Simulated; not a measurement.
This script for a scan of the bond length of AgCl with the Python package of the program (0.2.0) holds a mistake.

Input file `agcl.xyz`:
```text
2

Cl    0.98760   -0.37750    0.49100
Ag   -0.95810    0.31740   -0.48700
```

`scan.py`:
```python
'''Potential curve of AgCl along one bond.'''

import logging
import sys

import dft as az
from ase.data import atomic_masses, atomic_numbers
import matplotlib.pyplot as plt
import numpy as np

logging.basicConfig(stream=sys.stdout, format='[%(levelname)s] %(message)s')
log = logging.getLogger('agcl')
log.setLevel(logging.INFO)

molecule = az.Crystal.molecule_from_extxyz('agcl.xyz')

symbols = [site.symbol for site in molecule.cartesian_sites]
start = np.array([site.position_ang for site in molecule.cartesian_sites])
axis = (start[1] - start[0]) / np.linalg.norm(start[1] - start[0])
moving = [1]
lengths, energies = [2.012, 2.103, 2.194, 2.286, 2.377, 2.469, 2.56, 2.697], []
for length in lengths:
    xyz = start.copy()
    xyz[moving] += (length - np.linalg.norm(start[1] - start[0])) * axis
    point = az.Crystal.molecule()
    for symbol, place in zip(symbols, xyz):
        point = point.atom(symbol, place.tolist())
    base = (
        point
        .basis(gaussian='def2-SVP')
        .functional('cam_b3lyp')
    )
    summary = base.run().report
    energies.append(summary['free_energy_ev'])
    log.info(f'r = {length:6.3f} A  E = {energies[-1]:.5f} eV  <S^2> = {abs(summary["mean_field"]["state"]["spin_squared"]):.3f}')

# quartic fit about the minimum
fit = np.polynomial.Polynomial.fit(lengths, np.array(energies) - min(energies), 4).convert()
roots = [r.real for r in fit.deriv().roots() if abs(r.imag) < 1e-9 and fit.deriv(2)(r.real) > 0]
r_e = min(roots, key=lambda r: abs(r - lengths[int(np.argmin(energies))]))
log.info(f'minimum of the fit at {r_e:.4f} A, force constant {fit.deriv(2)(r_e):.2f} eV/A^2')
m1, m2 = (atomic_masses[atomic_numbers[s]] for s in symbols)
mu = m1 * m2 / (m1 + m2)
log.info(f'harmonic wavenumber {521.4709 * np.sqrt(fit.deriv(2)(r_e) / mu):.0f} 1/cm, rotational constant {16.857629 / (mu * r_e ** 2):.4f} 1/cm')
plt.figure(figsize=(4.5, 3))
plt.plot(lengths, np.array(energies) - min(energies), 'o-')
plt.xlabel('bond length (A)')
plt.ylabel('E - E(min) (eV)')
plt.tight_layout()
plt.savefig('scan.png', dpi=100)
```

```console
$ python scan.py
Traceback (most recent call last):
  File "scan.py", line 30, in <module>
    .basis(gaussian='def2-SVP')
     ^^^^^
AttributeError: 'Crystal' object has no attribute 'basis'
$ echo $?
1
```

Find the fault and give the corrected script.

The fault: settings are called on the crystal, without .calculation(). The correction:

```diff
--- before
+++ after
@@ -28,3 +28,3 @@
     base = (
-        point
+        point.calculation()
         .basis(gaussian='def2-SVP')
```

After the fix:

```console
$ python scan.py
[INFO] r =  2.012 A  E = -16516.99287 eV  <S^2> = 0.000
[INFO] r =  2.103 A  E = -16517.43790 eV  <S^2> = 0.000
[INFO] r =  2.194 A  E = -16517.66511 eV  <S^2> = 0.000
[INFO] r =  2.286 A  E = -16517.73930 eV  <S^2> = 0.000
[INFO] r =  2.377 A  E = -16517.70584 eV  <S^2> = 0.000
[INFO] r =  2.469 A  E = -16517.59864 eV  <S^2> = 0.000
[INFO] r =  2.560 A  E = -16517.44490 eV  <S^2> = 0.000
[INFO] r =  2.697 A  E = -16517.16195 eV  <S^2> = 0.000
[INFO] minimum of the fit at 2.2963 A, force constant 12.31 eV/A^2
[INFO] harmonic wavenumber 354 1/cm, rotational constant 0.1198 1/cm
```

Notes:
- Total energies depend on the basis set; only differences at equal settings carry meaning.
- The basis set is modest, and single-reference methods fail as a bond breaks.
- def2 sets replace the cores of elements past krypton by effective core potentials.
- The orbitals are restricted, so S² is zero by construction.
- Finished in 14 s on 1 thread of Arm Neoverse V1, on a shared host, peak memory 0.21 GiB.
